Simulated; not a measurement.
# Cl on a two-dimensional sheet of ZrSe₂ of the 1H type: a probe moved over the surface at fixed height, part 2 of 4

Aim: map the energy of Cl on a two-dimensional sheet of ZrSe₂ of the 1H type (3 atoms of substrate and one adsorbate in a 1 × 1 cell) over two coordinates, and find its wells, ridges and stiffness.

DFT PBE+D3(BJ), scalar-relativistic, plane waves, PAW. The steps go on from the part before.

## Step 5: Point (0/6, 2/6) of the map's two axes

File input.yaml:

```yaml
crystal:
  lattice:
    - [3.6643111486, 0.0, 0.0]
    - [-1.8321555743, 3.1733865421, 0.0]
    - [0.0, 0.0, 20.7858893455]
  atoms:
    - { symbol: Zr, position: [0.0, 0.0, 0.2738850659] }
    - { symbol: Se, position: [0.3333333333, 0.6666666667, 0.35533189] }
    - { symbol: Se, position: [0.3333333333, 0.6666666667, 0.1924382418] }
    - { symbol: Cl, position: [0.3333333333, 1.0, 0.5189043955], spin: 1.0 }
basis:
  ecutwfc: 420
kpoints:
  mp_grid: { grid: [9, 9, 1] }
hamiltonian:
  xc: pbe
  pseudopotentials: { kind: paw, paw: { folder: soft_1 } }
  dispersion: d3bj
scf:
  occupations: { method: gaussian, width: 0.05 }
output:
  forces: true
  eigenvalues: true
  populations: true
  write_density: true
  write_potential: true
  elf: true
  volumetric_format: npy
magnetization:
  spin_polarized: true
efield:
  axis: 3
  dipole_correction: true
  ramp_width: 0.04
```

Run with:

```
$ dft run input.yaml --threads 1 --pin off --max-ram 3072MiB --backend cpu --events-out ev --progress --plain --runs-dir out
```

Log:

```text
[... 43 lines left out ...]
SCF 1 converged in 12 iterations: F = -16205.138215 eV  dr2 = 6.83e-9
SCF converged after 12 iterations
Magnetization: 0.9900 μB (25.9950 up, 25.0050 down)
Absolute magnetization: 1.0122 μB (∫|ρ↑−ρ↓|, with the PAW one-centre terms)
Spin contamination: 0.0033 ħ² per cell (⟨S²⟩ above its minimum at these occupations)
Per-site moments (μB) at R_I (Å): [(-0.0042088343331937485, 1.1176989554814551), (0.03861698382898332, 1.1176989554814551), (0.0328468575522059, 1.1176989554814558), (0.8785569546803831, 1.490256286363177)]
Free energy (F): -16205.138215 eV
Harris-Foulkes:  -16205.138215 eV  (|F-HF|=3.31e-10)
Internal energy: -16205.134133 eV  (E = F + TS)
E sigma→0 (E₀):  -16205.136174 eV
Entropy (-TS):   -0.004082 eV (-1.021 meV/atom)
Fermi energy:    -1.533531 eV
Dipole field:    D = -0.103775 V/Å  (p = -0.138617 e·Å, saw-weighted, corrected)
Work function:   Φ+ = 8.2328 eV   Φ− = 6.0757 eV
Levels:          The Fermi level and band energies are counted from a zero that moves with the ramp; work functions are not
--- Per-component energies (eV) ---
  E_band       = -1365.666593
  E_kinetic    = 686.658214
  E_local      = -35081.846453  (includes V_loc(G=0)·N_el)
  E_nonlocal   = -603.924842
  E_hartree    = 17294.578774
  E_xc         = -430.730317
  E_vxc        = -477.612109  (∫ρ·V_xc dr)
  E_paw        = -7882.461257  (= ΣΔE_a)
  E_vpaw       = -472.819622  (= ΣTr[D̂ρ^β])
  E_aug_tail   = -0.000645  (compensation charges beyond the density's cutoff)
  E_efield     = 0.007192  (sawtooth field / dipole correction)
  E_vefield    = -5.283275  (∫n·V_field dr)
  E_ewald      = 9813.591956
  E_disp       = -1.006755  (pairwise vdW)
  E_smearing   = -0.004082  (= −TS)
  E_closure    = 0.000000  (closes the sum)
  Σ components = -16205.138215   (vs F -16205.138215, Δ=0.00e0)
--- Forces (eV/Å), atoms counted from 1 ---
  atom   1  Zr     0.00236193    -0.01714544     0.22814327
  atom   2  Se     0.00823236    -0.01110729    -0.06295962
  atom   3  Se    -0.00826632     0.01349640    -0.03897669
  atom   4  Cl    -0.00232884     0.01475787    -0.12618245
  max |Σ_I F_I| component: 2.45e-5 eV/Å
--- Band table (eV; the first three rows and the last of 82) ---
  k-point 0 ↑: bands = ["-50.3201", "-47.9872", "-47.9839", "-47.9833", "-47.9828", "-47.9812", "-47.9781", "-47.9761", "-47.9702", "-47.9694", "-47.9628", "-28.3326", "-28.2763", "-28.2722", "-15.0326", "-14.2066", "-13.2821", "-5.4626", "-2.8650", "-2.8255", "-2.8120", "-2.0799", "-2.0592", "-1.9237", "-1.9211", "-1.8417", "0.3929", "1.9674", "1.9697", "2.0779", "2.0796", "2.9475"]
  k-point 1 ↑: bands = ["-50.3181", "-47.9871", "-47.9838", "-47.9832", "-47.9827", "-47.9812", "-47.9780", "-47.9761", "-47.9702", "-47.9694", "-47.9627", "-28.3256", "-28.3019", "-28.2825", "-14.9986", "-14.0991", "-13.2472", "-5.3071", "-3.2573", "-2.9082", "-2.7221", "-2.3689", "-2.2832", "-2.1424", "-2.1029", "-1.6404", "0.1696", "1.8308", "1.9553", "1.9773", "2.2468", "3.6408"]
  k-point 2 ↑: bands = ["-50.3132", "-47.9868", "-47.9836", "-47.9829", "-47.9824", "-47.9812", "-47.9779", "-47.9761", "-47.9702", "-47.9693", "-47.9626", "-28.3756", "-28.3079", "-28.2986", "-14.9106", "-13.8151", "-13.1548", "-4.9355", "-4.0874", "-3.3990", "-2.8471", "-2.5938", "-2.4955", "-2.4477", "-2.2144", "-1.7540", "-0.4097", "1.8254", "1.9041", "2.0929", "2.8170", "4.6849"]
  k-point 40 ↓: bands = ["-50.3080", "-47.9812", "-47.9799", "-47.9797", "-47.9787", "-47.9730", "-47.9708", "-47.9676", "-47.9635", "-47.9631", "-47.9549", "-28.4926", "-28.3437", "-28.2790", "-13.8111", "-13.2416", "-12.9354", "-5.1784", "-4.4030", "-4.1506", "-3.2228", "-2.5480", "-2.4923", "-2.2101", "-1.6368", "-1.4111", "-0.7450", "1.9342", "2.2289", "2.7304", "3.4981", "5.4633"]
--- Löwdin populations: 4 sites ---
  site symbol       q [e]    m [muB]
     0     Zr     11.3262    -0.0120
     1     Se     16.1743     0.0543
     2     Se     16.2664     0.0516
     3     Cl      7.0802     0.8963
  spilling = 0.002998 (of n_electrons = 51.000000)
```

Wall time 49 s (1 thread of Intel Xeon 6975P-C (Granite Rapids), shared host); peak memory 0.77 GiB.

From the log: work function 8.23 eV (top face), 6.08 eV (bottom face); dipole along +c -0.139 e·Å per cell.

Site by site:

| atom | moment in the atom's sphere (μB) | Löwdin electrons |
| --- | --- | --- |
| Zr1 | 0.00 | 11.33 |
| Se2 | 0.04 | 16.17 |
| Se3 | 0.03 | 16.27 |
| Cl4 | 0.88 | 7.08 |

The Löwdin counts miss 0.15 of the 51 electrons, which the atomic orbitals do not span, so they are no charges.

Density in a lattice plane of the grid's cell (edges 3.66 and 20.79 Å, at 0.333 of the third edge), which holds Se and Cl.

Values in e/Å³, 12 rows by 6 columns:
```
0.00 0.00 0.00 0.00 0.00 0.00
0.00 0.00 0.00 0.00 0.00 0.00
0.00 0.00 0.00 0.00 0.00 0.00
0.00 0.00 0.00 0.00 0.00 0.00
0.15 0.08 0.02 0.01 0.02 0.08
1.71 1.25 0.17 0.03 0.17 1.23
0.04 0.02 0.04 0.13 0.20 0.13
0.29 0.12 0.30 1.17 7.55 1.15
0.22 0.25 0.22 0.29 0.34 0.29
0.17 0.05 0.18 0.94 4.55 0.92
0.00 0.00 0.00 0.01 0.01 0.01
0.00 0.00 0.00 0.00 0.00 0.00
```
Columns run along the first of these edges and rows up along the second, over one cell in 6 and 12 even steps from the bottom left corner. Atoms in the plane (fractional): Se at (0.67, 0.36), Se at (0.67, 0.19), Cl at (1.00, 0.52).

ELF in the same plane.

Ten even steps from ' ' (0.00) to '@' (0.90):
```
            
            
            
            
            
            
            
**==    ..==
@@@@++  **@@
%%@@**  **@@
++==      ::
==  ==@@@@%%
##..####..##
::..::******
......++**++
##..####..##
++  ++@@@@@@
      ==**++
            
            
```
Columns run along the first of these edges and rows up along the second, over one cell in 6 and 20 even steps from the bottom left corner. Atoms in the plane (fractional): Se at (0.67, 0.36), Se at (0.67, 0.19), Cl at (1.00, 0.52).

Both are smooth fields of the valence electrons: close to the nuclei they are not physical.

Spin density (up less down) in a lattice plane of the grid's cell (edges 3.66 and 20.79 Å, at 0.333 of the third edge), which holds Se and Cl.

Values in e/Å³, 12 rows by 6 columns:
```
0.00 0.00 0.00 0.00 0.00 0.00
0.00 0.00 0.00 0.00 0.00 0.00
0.00 0.00 0.00 0.00 0.00 0.00
0.00 0.00 0.00 0.00 0.00 0.00
0.00 0.00 0.00 0.00 0.00 0.00
0.02 0.16 0.03 0.00 0.03 0.21
0.00 0.00 0.00 0.00 0.00 0.00
0.00 0.00 0.00 0.01 0.01 0.00
0.00 0.00 0.00 0.00 0.00 0.00
0.00 0.00 0.00 0.01 0.01 0.01
0.00 0.00 0.00 0.00 0.00 0.00
0.00 0.00 0.00 0.00 0.00 0.00
```
Columns run along the first of these edges and rows up along the second, over one cell in 6 and 12 even steps from the bottom left corner. Atoms in the plane (fractional): Se at (0.67, 0.36), Se at (0.67, 0.19), Cl at (1.00, 0.52).

Outside the cores ELF peaks at 0.92 beside Cl, off the lines to its neighbours, 0.8 Å from Cl; 0.92 in the shell around Cl, 0.8 Å from Cl; 0.87 beside Se, off the lines to its neighbours, 1.0 Å from Se.

## Step 6: Grid point (2/6, 4/6) of the map's two axes

input.yaml: that of step 5 with these lines changed.

```diff
@@ -9,3 +9,3 @@
     - { symbol: Se, position: [0.3333333333, 0.6666666667, 0.1924382418] }
-    - { symbol: Cl, position: [0.3333333333, 1.0, 0.5189043955], spin: 1.0 }
+    - { symbol: Cl, position: [0.6666666667, 1.3333333333, 0.5189043955], spin: 1.0 }
 basis:
@@ -24,6 +24,2 @@
   populations: true
-  write_density: true
-  write_potential: true
-  elf: true
-  volumetric_format: npy
 magnetization:
```

Run with:

```
$ dft run input.yaml --threads 1 --pin off --max-ram 3072MiB --backend cpu --events-out ev --progress --plain --runs-dir out
```

Log:

```text
Warning: RAYON_NUM_THREADS=1 ignored (pool sized by the plan → 1); use --threads N
[... 10 set-up lines as earlier in the session ...]
Crystal: 4 atoms, lattice volume = 241.704 Å³
Basis set: ecut = 420 eV, 4701 PW (Γ), exchange–correlation on 50×50×288 points (8 copies of the dense FFT grid, shifted against one another)
Bands: 32, of which v1, the nominal top of the filled ones, is band 26 counted from 1 (25 counted from 0)
[... 1 set-up line as earlier in the session ...]
k-points: 12 of 81 (time reversal used)
[... 7 set-up lines as earlier in the session ...]
Starting moments: Σ|m| = 1 μB on 1 of 4 sites
[... 2 set-up lines as earlier in the session ...]
SCF iter   1: F=—  HF=-16205.508265 eV  |F-HF|=—  |Δ(HF+E_count)|=         —  Δρ=1.19e-2 (↑1.02e-2 ↓1.19e-2)  dr2=2.14e0  dr2_m=2.74e-2  M=0.845 μB ∫|m|=0.852 μB  β_m=1.00  ethr=3.10e-3  p=0.000 e·Å  D=4.72e-6 V/Å  ΔV_dip=-0.00 eV  dr2_dipole=4.75e-1  V_vac-E_F(+/−)=7.50/7.50 eV  ⟨swp⟩=8.0  Hψ=3537  notcnv=0
Mixer restart at iter 1: flushing history
efield: sawtooth ramp at fractional position 0.8357 (placed from the atoms, in the widest stretch of the axis that holds none; the zero of the levels goes with the place), width 0.0400; the density the first Hamiltonian is built on has a dipole p = 0.000 e·Å; the dipole correction subtracts the counter field D = 4.72e-6 V/Å, which shifts the + side's vacuum level by -0.00 eV against the − side's; the planar-averaged density in the ramp window peaks in size at 7.5e-6 e/Å³
preconditioner: auto → LDOS  [metal: Δε(μ)=0.011 eV  Ē_g=8.458 eV  σ=0.050 eV  W_gap=0.12  n_scr=42 (ndim 8)  ℏωp=11.5 eV  f_vac=0.524  D(μ)=6.61/eV (n_scr^D=56)]
spin=Collinear: LDOS preconditioning applied to the charge; magnetization (m = ρ↑ − ρ↓) channel mixes plain (no charge-response kernel on spin).
SCF iter   2: F=—  HF=-16205.274653 eV  |F-HF|=—  |Δ(HF+E_count)|=   2.34e-1  Δρ=7.14e-3 (↑6.60e-3 ↓7.14e-3)  dr2=9.19e-1  dr2_m=2.29e-3  M=0.850 μB ∫|m|=0.864 μB  β_m=0.50  ethr=3.10e-3  p=-0.022 e·Å  D=-1.63e-2 V/Å  ΔV_dip=0.34 eV  dr2_dipole=3.22e-1  V_vac-E_F(+/−)=7.63/7.29 eV  ⟨swp⟩=2.0  Hψ=1084  notcnv=0  defer=24
density mixer auto → msr1: a metal under ldos (density of states about μ 1.45 of a free-electron gas's, 42 screened modes)
SCF iter   3: F=—  HF=-16205.133938 eV  |F-HF|=—  |Δ(HF+E_count)|=   1.41e-1  Δρ=3.12e-3 (↑2.99e-3 ↓3.12e-3)  dr2=6.80e-2  dr2_m=1.27e-2  M=0.941 μB ∫|m|=0.972 μB  β_m=0.68  ethr=1.80e-3  p=-0.080 e·Å  D=-5.99e-2 V/Å  ΔV_dip=1.25 eV  dr2_dipole=3.77e-2  V_vac-E_F(+/−)=8.01/6.76 eV  ⟨swp⟩=2.0  Hψ=1135  notcnv=0  defer=24
SCF iter   4: F=—  HF=-16205.147883 eV  |F-HF|=—  |Δ(HF+E_count)|=   1.39e-2  Δρ=8.49e-4 (↑8.49e-4 ↓8.41e-4)  dr2=1.12e-2  dr2_m=8.78e-4  M=0.975 μB ∫|m|=1.002 μB  β_m=0.72  ethr=1.33e-4  p=-0.119 e·Å  D=-8.90e-2 V/Å  ΔV_dip=1.85 eV  dr2_dipole=9.61e-4  V_vac-E_F(+/−)=8.24/6.39 eV  ⟨swp⟩=2.0  Hψ=1287  notcnv=0  defer=24
SCF iter   5: F=—  HF=-16205.148209 eV  |F-HF|=—  |Δ(HF+E_count)|=   3.25e-4  Δρ=4.06e-4 (↑3.51e-4 ↓4.06e-4)  dr2=4.03e-3  dr2_m=1.50e-5  M=0.974 μB ∫|m|=0.999 μB  β_m=0.67  ethr=2.19e-5  p=-0.131 e·Å  D=-9.84e-2 V/Å  ΔV_dip=2.04 eV  dr2_dipole=5.16e-5  V_vac-E_F(+/−)=8.27/6.23 eV  ⟨swp⟩=3.0  Hψ=1481  notcnv=0  defer=24
SCF iter   6: F=—  HF=-16205.147720 eV  |F-HF|=—  |Δ(HF+E_count)|=   4.89e-4  Δρ=1.57e-4 (↑1.39e-4 ↓1.57e-4)  dr2=9.98e-4  dr2_m=1.23e-5  M=0.972 μB ∫|m|=0.996 μB  β_m=0.71  ethr=7.91e-6  p=-0.135 e·Å  D=-1.01e-1 V/Å  ΔV_dip=2.09 eV  dr2_dipole=2.92e-7  V_vac-E_F(+/−)=8.27/6.17 eV  ⟨swp⟩=2.0  Hψ=953  notcnv=0  defer=24
SCF iter   7: F=—  HF=-16205.147715 eV  |F-HF|=—  |Δ(HF+E_count)|=   4.41e-6  Δρ=7.53e-5 (↑7.53e-5 ↓7.34e-5)  dr2=1.23e-4  dr2_m=7.16e-6  M=0.967 μB ∫|m|=0.991 μB  β_m=0.74  ethr=1.96e-6  p=-0.136 e·Å  D=-1.02e-1 V/Å  ΔV_dip=2.12 eV  dr2_dipole=4.19e-5  V_vac-E_F(+/−)=8.26/6.14 eV  ⟨swp⟩=2.0  Hψ=862  notcnv=0  defer=24
SCF iter   8: F=—  HF=-16205.147705 eV  |F-HF|=—  |Δ(HF+E_count)|=   9.83e-6  Δρ=3.15e-5 (↑2.77e-5 ↓3.15e-5)  dr2=4.10e-5  dr2_m=1.06e-6  M=0.966 μB ∫|m|=0.990 μB  β_m=0.78  ethr=2.41e-7  p=-0.137 e·Å  D=-1.03e-1 V/Å  ΔV_dip=2.13 eV  dr2_dipole=2.03e-5  V_vac-E_F(+/−)=8.26/6.13 eV  ⟨swp⟩=2.5  Hψ=1271  notcnv=0  defer=24
SCF iter   9: F=—  HF=-16205.147703 eV  |F-HF|=—  |Δ(HF+E_count)|=   2.06e-6  Δρ=1.23e-5 (↑1.15e-5 ↓1.23e-5)  dr2=9.78e-6  dr2_m=1.19e-8  M=0.966 μB ∫|m|=0.989 μB  β_m=0.73  ethr=8.05e-8  p=-0.138 e·Å  D=-1.03e-1 V/Å  ΔV_dip=2.14 eV  dr2_dipole=3.98e-6  V_vac-E_F(+/−)=8.26/6.12 eV  ⟨swp⟩=1.0  Hψ=769  notcnv=0  defer=24
SCF iter  10: F=—  HF=-16205.147703 eV  |F-HF|=—  |Δ(HF+E_count)|=   5.13e-7  Δρ=6.31e-6 (↑4.52e-6 ↓6.31e-6)  dr2=4.55e-7  dr2_m=3.17e-8  M=0.967 μB ∫|m|=0.990 μB  β_m=0.71  ethr=1.92e-8  p=-0.138 e·Å  D=-1.03e-1 V/Å  ΔV_dip=2.14 eV  dr2_dipole=1.46e-8  V_vac-E_F(+/−)=8.26/6.12 eV  ⟨swp⟩=1.7  Hψ=1113  notcnv=0  defer=24
SCF iter  11: F=—  HF=-16205.147703 eV  |F-HF|=—  |Δ(HF+E_count)|=   4.33e-8  Δρ=1.98e-6 (↑1.98e-6 ↓1.76e-6)  dr2=8.17e-8  dr2_m=2.20e-9  M=0.967 μB ∫|m|=0.990 μB  β_m=0.85  ethr=8.92e-10  p=-0.138 e·Å  D=-1.03e-1 V/Å  ΔV_dip=2.14 eV  dr2_dipole=4.82e-9  V_vac-E_F(+/−)=8.26/6.12 eV  ⟨swp⟩=1.8  Hψ=917  notcnv=0  defer=24
SCF iter  12: F=-16205.147703 eV  HF=-16205.147703 eV  |F-HF|=7.39e-9  |Δ(HF+E_count)|=   2.10e-8  Δρ=8.37e-7 (↑4.85e-7 ↓8.37e-7)  dr2=1.15e-8  dr2_m=3.30e-10  M=0.967 μB ∫|m|=0.989 μB  ethr=1.60e-10  p=-0.138 e·Å  D=-1.03e-1 V/Å  ΔV_dip=2.14 eV  dr2_dipole=2.05e-9  V_vac-E_F(+/−)=8.26/6.12 eV  ⟨swp⟩=12.6  Hψ=3160  notcnv=0
SCF 1 converged in 12 iterations: F = -16205.147703 eV  dr2 = 1.15e-8
SCF converged after 12 iterations
Magnetization: 0.9667 μB (25.9833 up, 25.0167 down)
Absolute magnetization: 0.9883 μB (∫|ρ↑−ρ↓|, with the PAW one-centre terms)
Spin contamination: 0.0068 ħ² per cell (⟨S²⟩ above its minimum at these occupations)
Per-site moments (μB) at R_I (Å): [(-0.0038109046853445046, 1.1176989555518402), (0.028361792399575113, 1.1176989555518402), (0.024078414251149025, 1.1176989555518406), (0.8844627240991693, 1.5115283488074702)]
Free energy (F): -16205.147703 eV
Harris-Foulkes:  -16205.147703 eV  (|F-HF|=7.39e-9)
Internal energy: -16205.143803 eV  (E = F + TS)
E sigma→0 (E₀):  -16205.145753 eV
Entropy (-TS):   -0.003900 eV (-0.975 meV/atom)
Fermi energy:    -1.570885 eV
Dipole field:    D = -0.102927 V/Å  (p = -0.137484 e·Å, saw-weighted, corrected)
Work function:   Φ+ = 8.2598 eV   Φ− = 6.1203 eV
Levels:          The Fermi level and band energies are counted from a zero that moves with the ramp; work functions are not
--- Per-component energies (eV) ---
  E_band       = -1365.417033
  E_kinetic    = 686.571337
  E_local      = -35078.811491  (includes V_loc(G=0)·N_el)
  E_nonlocal   = -603.940019
  E_hartree    = 17293.199466
  E_xc         = -430.698251
  E_vxc        = -477.566555  (∫ρ·V_xc dr)
  E_paw        = -7882.456555  (= ΣΔE_a)
  E_vpaw       = -472.813854  (= ΣTr[D̂ρ^β])
  E_aug_tail   = -0.000663  (compensation charges beyond the density's cutoff)
  E_efield     = 0.007075  (sawtooth field / dipole correction)
  E_vefield    = -5.240225  (∫n·V_field dr)
  E_ewald      = 9811.993225
  E_disp       = -1.007927  (pairwise vdW)
  E_smearing   = -0.003900  (= −TS)
  E_closure    = 0.000000  (closes the sum)
  Σ components = -16205.147703   (vs F -16205.147703, Δ=0.00e0)
--- Forces (eV/Å), atoms counted from 1 ---
  atom   1  Zr    -0.00000000     0.00000000     0.22895872
  atom   2  Se     0.00000000     0.00000000    -0.04016197
  atom   3  Se     0.00000000     0.00000000    -0.04389687
  atom   4  Cl    -0.00000000     0.00000000    -0.14486404
  max |Σ_I F_I| component: 3.58e-5 eV/Å
--- Band table (eV; the first three rows and the last of 24) ---
  k-point 0 ↑: bands = ["-50.3150", "-47.9777", "-47.9777", "-47.9685", "-47.9685", "-47.9630", "-47.9630", "-47.9609", "-47.9609", "-47.9576", "-47.9553", "-28.3275", "-28.2689", "-28.2689", "-15.0620", "-14.1922", "-13.2659", "-5.4427", "-2.8141", "-2.8141", "-2.8083", "-2.1172", "-2.1172", "-1.9100", "-1.9100", "-1.8655", "0.3939", "1.9781", "1.9781", "2.0901", "2.0901", "2.9581"]
  k-point 1 ↑: bands = ["-50.3131", "-47.9776", "-47.9775", "-47.9684", "-47.9684", "-47.9630", "-47.9630", "-47.9609", "-47.9609", "-47.9575", "-47.9553", "-28.3205", "-28.2984", "-28.2753", "-15.0280", "-14.0846", "-13.2309", "-5.2867", "-3.2450", "-2.8585", "-2.7113", "-2.3733", "-2.3328", "-2.1692", "-2.1182", "-1.6440", "0.1738", "1.8384", "1.9630", "1.9872", "2.2582", "3.6517"]
  k-point 2 ↑: bands = ["-50.3081", "-47.9774", "-47.9772", "-47.9682", "-47.9682", "-47.9630", "-47.9628", "-47.9609", "-47.9608", "-47.9574", "-47.9551", "-28.3720", "-28.3028", "-28.2915", "-14.9401", "-13.8004", "-13.1383", "-4.9152", "-4.0730", "-3.3728", "-2.8622", "-2.5813", "-2.4999", "-2.4554", "-2.2628", "-1.7550", "-0.4010", "1.8352", "1.9100", "2.0948", "2.8284", "4.6952"]
  k-point 11 ↓: bands = ["-50.2991", "-47.9746", "-47.9743", "-47.9649", "-47.9643", "-47.9587", "-47.9578", "-47.9558", "-47.9549", "-47.9508", "-47.9490", "-28.4645", "-28.4212", "-28.2619", "-13.7601", "-13.0087", "-12.8418", "-4.9189", "-4.5363", "-4.1557", "-3.9184", "-3.1824", "-2.4436", "-2.2495", "-2.0972", "-1.7924", "-0.1197", "1.2588", "2.9763", "2.9862", "3.6529", "5.6129"]
--- Löwdin populations: 4 sites ---
  site symbol       q [e]    m [muB]
     0     Zr     11.3247    -0.0100
     1     Se     16.1765     0.0398
     2     Se     16.2668     0.0380
     3     Cl      7.0792     0.8992
  spilling = 0.002997 (of n_electrons = 51.000000)
```

It took 17 s on 1 thread of Intel Xeon 6975P-C (Granite Rapids), shared host; peak memory 0.53 GiB.

This gives work function 8.26 eV (top face), 6.12 eV (bottom face); dipole along +c -0.137 e·Å per cell.

[end of part 2 of 4]
